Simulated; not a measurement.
# LaNi2Ge2: relaxing cell and atoms, phonons and elastic constants, part 2 of 3

The task, for LaNi2Ge2: 4 runs in a chain (relaxing cell and atoms, phonons and elastic constants).

DFT PBEsol, scalar-relativistic, plane waves, PAW.

**3. Phonons**

It takes the final geometry of step 2.

File input.yaml:

```yaml
crystal:
  lattice:
    - [-2.0754927948, 2.0754927948, 4.9004189858]
    - [2.0754927948, -2.0754927948, 4.9004189858]
    - [2.0754927948, 2.0754927948, -4.9004189858]
  atoms:
    - { symbol: La, position: [0.0, 0.0, 0.0] }
    - { symbol: Ni, position: [0.75, 0.25, 0.5] }
    - { symbol: Ni, position: [0.25, 0.75, 0.5] }
    - { symbol: Ge, position: [0.3652085656, 0.3652085656, 0.0] }
    - { symbol: Ge, position: [0.6347914344, 0.6347914344, 0.0] }
scf:
  occupations: { method: fermi_dirac, width: 0.05 }
output:
  eigenvalues: true
hamiltonian:
  xc: pbesol
phonons:
  method: fd
  supercell: [1, 1, 1]
  amplitude: 0.01
  eigenvectors: true
kpoints:
  mp_grid: { grid: [16, 16, 16] }
```

On the command line:

```sh
$ dft run input.yaml --threads 8 --pin off --max-ram 16384MiB --backend cpu --events-out ev --progress --plain --runs-dir out
```

What it wrote:

```text
Warning: RAYON_NUM_THREADS=8 ignored (pool sized by the plan → 8); use --threads N
Engine: dft, x86_64-unknown-linux-gnu
Pseudopotentials: kind: paw
Pseudopotential: La, paw, valence charge 11, recommended cutoff 420 eV (normal), La.paw
Pseudopotential: Ni, paw, valence charge 18, recommended cutoff 420 eV (normal), Ni.paw
Pseudopotential: Ge, paw, valence charge 14, recommended cutoff 420 eV (normal), Ge.paw
Functional definition: PBEsol
  exchange = pbesol_x
  correlation = pbesol_c
Crystal: 5 atoms, lattice volume = 84.438 Å³
Basis set: ecut = 420 eV, 1661 PW (Γ), exchange–correlation on 80×80×80 points (8 copies of the dense FFT grid, shifted against one another)
Bands: 45, of which v1, the nominal top of the filled ones, is band 38 counted from 1 (37 counted from 0)
Symmetry: 16 space group operations
k-points: 349 of 4096
Non-local potential: La, projectors of the file, l = 0: 3, l = 1: 2, l = 2: 2, l = 3: 3
Non-local potential: Ni, projectors of the file, l = 0: 3, l = 1: 2, l = 2: 3, l = 3: 1
Non-local potential: Ge, projectors of the file, l = 0: 2, l = 1: 2, l = 2: 3, l = 3: 1
PAW form: soft (Blöchl's): semilocal exchange-correlation on the pseudo side does not see the compensation charge
PAW frozen core: La, regenerated for the run's functional, and the local potential with it (the file was generated under x = pbe(κ = 0.804, μ = 0.2195149727645171), c = pbe(β = 0.06672455060314922))
PAW frozen core: Ni, regenerated for the run's functional, and the local potential with it (the file was generated under x = pbe(κ = 0.804, μ = 0.2195149727645171), c = pbe(β = 0.06672455060314922))
PAW frozen core: Ge, regenerated for the run's functional, and the local potential with it (the file was generated under x = pbe(κ = 0.804, μ = 0.2195149727645171), c = pbe(β = 0.06672455060314922))
PAW one-centre angular grid: La, 590 points (default); XC on 64 Gauss nodes
PAW one-centre angular grid: Ni, 590 points (default); XC on 64 Gauss nodes
PAW one-centre angular grid: Ge, 590 points (default); XC on 64 Gauss nodes
Initial density: superposition of atomic densities (neutral atoms: chi_scale 0, normalization atom), corrected by the library's trained network
Initial wavefunctions: pseudopotential atomic-orbital guess
Functional: x = pbesol(κ = 0.804, μ = 0.12345679012345678), c = pbesol(β = 0.046)
SCF iter   1: F=—  HF=-26281.887852 eV  |F-HF|=—  |Δ(HF+E_count)|=         —  Δρ=1.41e-2  dr2=1.06e-1  ethr=1.77e-3  ⟨swp⟩=5.9  Hψ=54389  notcnv=0  defer=13
preconditioner: auto → Kerker (q_TF=auto, 2.675 Å⁻¹)  [metal: Δε(μ)=0.004 eV  Ē_g=13.841 eV  σ=0.050 eV  W_gap=0.02  n_scr=32 (ndim 8)  ℏωp=30.5 eV  f_vac=0.000  D(μ)=4.25/eV (n_scr^D=32)]
SCF iter   2: F=—  HF=-26281.874870 eV  |F-HF|=—  |Δ(HF+E_count)|=   1.30e-2  Δρ=2.35e-3  dr2=3.02e-3  ethr=1.41e-4  ⟨swp⟩=2.0  Hψ=33203  notcnv=0  defer=470
SCF iter   3: F=—  HF=-26281.874500 eV  |F-HF|=—  |Δ(HF+E_count)|=   3.70e-4  Δρ=9.56e-4  dr2=5.71e-4  ethr=4.02e-6  ⟨swp⟩=2.0  Hψ=16166  notcnv=0  defer=470
SCF iter   4: F=—  HF=-26281.874408 eV  |F-HF|=—  |Δ(HF+E_count)|=   9.23e-5  Δρ=2.43e-4  dr2=4.85e-5  ethr=7.62e-7  ⟨swp⟩=2.0  Hψ=25452  notcnv=0  defer=470
SCF iter   5: F=—  HF=-26281.874400 eV  |F-HF|=—  |Δ(HF+E_count)|=   7.12e-6  Δρ=1.59e-4  dr2=2.11e-5  ethr=6.46e-8  ⟨swp⟩=2.0  Hψ=27121  notcnv=0  defer=470
SCF iter   6: F=—  HF=-26281.874398 eV  |F-HF|=—  |Δ(HF+E_count)|=   2.41e-6  Δρ=6.62e-5  dr2=2.68e-6  ethr=2.82e-8  ⟨swp⟩=2.0  Hψ=25867  notcnv=0  defer=470
SCF iter   7: F=—  HF=-26281.874395 eV  |F-HF|=—  |Δ(HF+E_count)|=   2.60e-6  Δρ=9.84e-6  dr2=1.41e-7  ethr=3.57e-9  ⟨swp⟩=2.4  Hψ=25607  notcnv=0  defer=470
SCF iter   8: F=—  HF=-26281.874395 eV  |F-HF|=—  |Δ(HF+E_count)|=   1.80e-8  Δρ=3.03e-6  dr2=1.51e-8  ethr=1.88e-10  ⟨swp⟩=2.0  Hψ=24222  notcnv=0  defer=470
SCF iter   9: F=—  HF=-26281.874395 eV  |F-HF|=—  |Δ(HF+E_count)|=   3.97e-9  Δρ=1.40e-6  dr2=1.56e-9  ethr=2.02e-11  ⟨swp⟩=2.0  Hψ=24698  notcnv=0  defer=470
SCF iter  10: F=-26281.874395 eV  HF=-26281.874395 eV  |F-HF|=1.31e-10  |Δ(HF+E_count)|=  2.66e-10  Δρ=4.86e-7  dr2=1.42e-10  ethr=1.33e-12  ⟨swp⟩=9.3  Hψ=63899  notcnv=0
SCF 1 converged in 10 iterations: F = -26281.874395 eV  dr2 = 1.42e-10
Symmetry: 4 space group operations
k-points: 621 of 4096 (time reversal used)
Initial density: handed on by an earlier stage of this run
Initial wavefunctions: those handed on with the density
[... 2 lines left out ...]
preconditioner: auto → Kerker (q_TF=auto, 2.675 Å⁻¹)  [metal: Δε(μ)=0.000 eV  Ē_g=13.861 eV  σ=0.050 eV  W_gap=0.00  n_scr=32 (ndim 8)  ℏωp=30.5 eV  f_vac=0.000  D(μ)=4.14/eV (n_scr^D=32)]
[... 7 lines left out ...]
SCF 2 converged in 8 iterations: F = -26281.874096 eV  dr2 = 3.55e-12
Symmetry: 8 space group operations
k-points: 349 of 4096 (time reversal used)
[... 2 lines left out ...]
preconditioner: auto → Kerker (q_TF=auto, 2.675 Å⁻¹)  [metal: Δε(μ)=0.001 eV  Ē_g=13.861 eV  σ=0.050 eV  W_gap=0.01  n_scr=32 (ndim 8)  ℏωp=30.5 eV  f_vac=0.000  D(μ)=4.14/eV (n_scr^D=32)]
[... 7 lines left out ...]
SCF 3 converged in 8 iterations: F = -26281.874102 eV  dr2 = 8.28e-11
Symmetry: 2 space group operations
k-points: 1098 of 4096 (time reversal used)
[... 2 lines left out ...]
eigensolver tolerance schedule calibrated: the retry pair's looser diagonalisation under-reported the residual by θ = 0.45 (0.11/decade); ethr = c·dr2/N_el runs at the constant in force after the calibration composes with the one it found (an armed cap, an earlier calibration), c = 7.9e-2
[... 7 lines left out ...]
SCF 4 converged in 8 iterations: F = -26281.874095 eV  dr2 = 8.42e-11
[... 2 lines left out ...]
eigensolver tolerance schedule calibrated: the retry pair's looser diagonalisation under-reported the residual by θ = 0.43 (0.11/decade); ethr = c·dr2/N_el runs at the constant in force after the calibration composes with the one it found (an armed cap, an earlier calibration), c = 8.6e-2
preconditioner: auto → Kerker (q_TF=auto, 2.675 Å⁻¹)  [metal: Δε(μ)=0.001 eV  Ē_g=13.861 eV  σ=0.050 eV  W_gap=0.00  n_scr=32 (ndim 8)  ℏωp=30.5 eV  f_vac=0.000  D(μ)=4.14/eV (n_scr^D=32)]
[... 8 lines left out ...]
SCF 5 converged in 9 iterations: F = -26281.874087 eV  dr2 = 1.73e-11
[... 9 lines left out ...]
SCF 6 converged in 8 iterations: F = -26281.873928 eV  dr2 = 2.82e-11
[... 2 lines left out ...]
preconditioner: auto → Kerker (q_TF=auto, 2.675 Å⁻¹)  [metal: Δε(μ)=0.001 eV  Ē_g=13.858 eV  σ=0.050 eV  W_gap=0.00  n_scr=32 (ndim 8)  ℏωp=30.5 eV  f_vac=0.000  D(μ)=4.14/eV (n_scr^D=32)]
[... 5 lines left out ...]
SCF iter   7: F=—  HF=-26281.873973 eV  |F-HF|=—  |Δ(HF+E_count)|=   3.05e-9  Δρ=1.05e-6  dr2=1.37e-9  ethr=1.84e-11  ⟨swp⟩=2.0  Hψ=24925  notcnv=0  defer=381
SCF iter   8: F=-26281.873973 eV  HF=-26281.873973 eV  |F-HF|=3.27e-11  |Δ(HF+E_count)|=  3.20e-10  Δρ=2.30e-7  dr2=4.77e-11  ethr=1.00e-12  ⟨swp⟩=4.9  Hψ=74598  notcnv=0
SCF 7 converged in 8 iterations: F = -26281.873973 eV  dr2 = 4.77e-11
iter 1 solved again at ethr=2.46e-10 eV; its pass at ethr=3.10e-3 eV (dr2=1.84e-7 eV) is discarded
SCF iter   1: F=—  HF=-26281.873975 eV  |F-HF|=—  |Δ(HF+E_count)|=         —  Δρ=2.53e-5  dr2=8.35e-8  ethr=2.46e-10  ⟨swp⟩=3.9  Hψ=71674  notcnv=0  defer=377
preconditioner: auto → Kerker (q_TF=auto, 2.675 Å⁻¹)  [metal: Δε(μ)=0.002 eV  Ē_g=13.861 eV  σ=0.050 eV  W_gap=0.01  n_scr=32 (ndim 8)  ℏωp=30.5 eV  f_vac=0.000  D(μ)=4.14/eV (n_scr^D=32)]
SCF iter   2: F=—  HF=-26281.873977 eV  |F-HF|=—  |Δ(HF+E_count)|=   1.29e-6  Δρ=1.29e-5  dr2=2.43e-8  ethr=1.11e-10  ⟨swp⟩=1.4  Hψ=16685  notcnv=0  defer=377
SCF iter   3: F=—  HF=-26281.873977 eV  |F-HF|=—  |Δ(HF+E_count)|=   2.28e-9  Δρ=2.38e-6  dr2=2.81e-9  ethr=3.24e-11  ⟨swp⟩=2.1  Hψ=21185  notcnv=0  defer=377
SCF iter   4: F=—  HF=-26281.873977 eV  |F-HF|=—  |Δ(HF+E_count)|=  7.82e-10  Δρ=6.39e-7  dr2=3.86e-10  ethr=3.75e-12  ⟨swp⟩=2.0  Hψ=25944  notcnv=0  defer=377
iter 5 did not close the SCF: its close was put off for the readings that it lacked (scf_convergence_deferred on its scf_iter line)
SCF iter   5: F=-26281.873977 eV  HF=-26281.873977 eV  |F-HF|=8.73e-11  |Δ(HF+E_count)|=  7.28e-11  Δρ=2.89e-7  dr2=8.27e-11  ethr=1.00e-12  ⟨swp⟩=2.3  Hψ=23844  notcnv=0  defer=377
SCF iter   6: F=-26281.873977 eV  HF=-26281.873977 eV  |F-HF|=7.28e-12  |Δ(HF+E_count)|=  1.09e-11  Δρ=5.59e-8  dr2=2.34e-12  ethr=1.00e-12  ⟨swp⟩=4.1  Hψ=60430  notcnv=0
SCF 8 converged in 6 iterations: F = -26281.873977 eV  dr2 = 2.34e-12
SCF converged after 10 iterations
Free energy (F): -26281.874395 eV
Harris-Foulkes:  -26281.874395 eV  (|F-HF|=1.31e-10)
Internal energy: -26281.840241 eV  (E = F + TS)
E sigma→0 (E₀):  -26281.857318 eV
Entropy (-TS):   -0.034154 eV (-6.831 meV/atom)
Fermi energy:    14.248036 eV
--- Per-component energies (eV) ---
  E_band       = -834.716815
  E_kinetic    = 989.487688
  E_local      = -13987.492248  (includes V_loc(G=0)·N_el)
  E_nonlocal   = 2216.722570
  E_hartree    = 6098.874920
  E_xc         = -460.629881
  E_vxc        = -499.864059  (∫ρ·V_xc dr)
  E_paw        = -12483.721698  (= ΣΔE_a)
  E_vpaw       = -1751.321045  (= ΣTr[D̂ρ^β])
  E_aug_tail   = 0.001752  (compensation charges beyond the density's cutoff)
  E_ewald      = -8657.483305
  E_core_change = 2.399960  (= ΣΔE_core)
  E_smearing   = -0.034154  (= −TS)
  E_closure    = 0.000000  (closes the sum)
  Σ components = -26281.874395   (vs F -26281.874395, Δ=0.00e0)
--- Forces (eV/Å), atoms counted from 1 ---
  atom   1  La    -0.00000000     0.00000000     0.00000000
  atom   2  Ni     0.00000000     0.00000000     0.00000000
  atom   3  Ni     0.00000000     0.00000000     0.00000000
  atom   4  Ge     0.00000000     0.00000000    -0.00010116
  atom   5  Ge     0.00000000     0.00000000     0.00010116
  max |Σ_I F_I| component: 6.25e-17 eV/Å
--- Band table (eV; the first three rows and the last of 349) ---
  k-point 0: bands = ["-88.4926", "-88.4904", "-49.0598", "-49.0567", "-49.0527", "-49.0527", "-49.0360", "-49.0360", "-17.7665", "-9.8389", "-9.7886", "-9.7886", "-9.7453", "-9.7453", "-9.7292", "-9.7272", "-9.7143", "-9.7143", "-9.6979", "-1.6191", "-1.4352", "-1.4352", "3.2533", "6.9447", "9.0514", "11.3629", "11.3629", "11.6522", "11.9933", "11.9933", "12.3747", "12.6319", "12.9140", "12.9140", "12.9725", "13.0193", "13.4736", "13.8041", "15.6917", "15.6917", "16.1993", "16.9012", "17.0281", "17.0406", "17.0406"]
  k-point 1: bands = ["-88.4926", "-88.4904", "-49.0597", "-49.0567", "-49.0528", "-49.0520", "-49.0367", "-49.0359", "-17.7646", "-9.8390", "-9.7889", "-9.7887", "-9.7455", "-9.7451", "-9.7290", "-9.7268", "-9.7143", "-9.7140", "-9.6982", "-1.6154", "-1.4633", "-1.4483", "3.3401", "6.9124", "9.1182", "11.2324", "11.3811", "11.7007", "11.7834", "11.9246", "12.5248", "12.6240", "12.8560", "12.9296", "12.9435", "13.0128", "13.5594", "13.7997", "15.3746", "15.7975", "16.3300", "16.9015", "17.0274", "17.0332", "17.0332"]
  k-point 2: bands = ["-88.4924", "-88.4905", "-49.0595", "-49.0569", "-49.0530", "-49.0501", "-49.0387", "-49.0358", "-17.7593", "-9.8391", "-9.7899", "-9.7891", "-9.7462", "-9.7446", "-9.7285", "-9.7259", "-9.7143", "-9.7134", "-9.6988", "-1.6049", "-1.5353", "-1.4853", "3.5795", "6.8316", "9.2845", "10.9454", "11.2809", "11.4360", "11.7792", "11.8550", "12.6190", "12.7074", "12.7755", "12.8629", "12.9821", "13.0550", "13.6672", "13.8063", "14.8169", "16.0595", "16.5943", "16.9008", "17.0095", "17.0120", "17.0170"]
  k-point 348: bands = ["-88.4926", "-88.4904", "-49.0598", "-49.0567", "-49.0527", "-49.0527", "-49.0360", "-49.0360", "-17.7641", "-9.8433", "-9.7965", "-9.7965", "-9.7369", "-9.7369", "-9.7341", "-9.7223", "-9.7078", "-9.7076", "-9.7047", "-1.7995", "-1.4402", "-1.4402", "4.7070", "4.8938", "10.2169", "11.1688", "11.1688", "11.6749", "11.8695", "11.8695", "11.8999", "11.9005", "12.9721", "13.4736", "13.4803", "13.4803", "14.6385", "15.3373", "16.3075", "16.4554", "16.6842", "16.6842", "16.9393", "17.1830", "17.1830"]
--- Phonons: 7 displaced members + reference (amplitude 0.01 Å, Σ member SCF iterations 55) ---
  symmetry images taken by strict's conditions (phonons.symmetry_images: auto; settled by no image being taken that strict refuses)
  ASR residual: 5.082e-4 → 0.000e0 eV/Å²; symmetrization residual: 1.541e-4 eV/Å²
  largest component of a force at the reference: 1.0e-4 eV/Å
  ASR residual per site (eV/Å²): 5.08e-4 4.54e-4 4.54e-4 2.56e-4 2.56e-4
  Γ frequencies (cm⁻¹): 0.00 0.00 0.00 30.09 30.09 131.92 131.92 132.08 164.40 198.98 218.02 243.84 243.84 244.23 244.23
  density of states and harmonic sums: on the 16×16×21 q-mesh, interpolated from the force constants of a 1×1×1 supercell (no non-analytic term)
  largest difference from the sums on the solved wave vectors: F 3.48e-1 eV, S 5.89e-4 and C_V 2.41e-4 eV/K
  zero-point energy: 0.142984 eV/cell   skipped modes (ω ≤ 0): 308, of them read as no rigid motion or as one in doubt: 305 (2.001e-1 modes/cell left out, lowest -56.97 cm⁻¹)   left out of the sums: 1.34e-2 of the cell's modes: C_V's classical limit lies that fraction below 3 k_B per atom; for a crystal, a wire or a layer, F and S can be off by more, and a phonons.interpolated_qmesh denser along its periods is the remedy for the sampling
```

Run time: 1.9 min. Hardware: 8 threads of Intel Xeon 6975P-C (Granite Rapids), shared host; peak memory 3.3 GiB.

Optical levels at the zone centre, without the three acoustic modes (i: imaginary):

| cm⁻¹ | THz | modes |
| --- | --- | --- |
| 30 | 0.90 | 2 |
| 132 | 3.95 | 2 |
| 132 | 3.96 | 1 |
| 164 | 4.93 | 1 |
| 199 | 5.97 | 1 |
| 218 | 6.54 | 1 |
| 244 | 7.31 | 2 |
| 244 | 7.32 | 2 |

Displacements in the lowest optical mode (30 cm⁻¹), eigenvector over the root of the mass, scaled so that the longest move is 1. It is one member of a degenerate level, so its direction within the level is arbitrary.

| atom | x | y | z |
| --- | --- | --- | --- |
| La1 | 0.00 | 0.00 | 0.00 |
| Ni2 | 0.10 | -0.99 | 0.00 |
| Ni3 | -0.10 | 0.99 | 0.00 |
| Ge4 | -0.07 | -0.69 | 0.00 |
| Ge5 | 0.07 | 0.69 | 0.00 |

Displacements in the highest mode (244 cm⁻¹), eigenvector over the root of the mass, scaled so that the longest move is 1. It is one member of a degenerate level, so its direction within the level is arbitrary.

| atom | x | y | z |
| --- | --- | --- | --- |
| La1 | 0.01 | -0.12 | 0.00 |
| Ni2 | 0.04 | -1.00 | 0.00 |
| Ni3 | 0.04 | -1.00 | 0.00 |
| Ge4 | -0.04 | 0.92 | 0.00 |
| Ge5 | -0.04 | 0.92 | 0.00 |

[end of part 2 of 3]
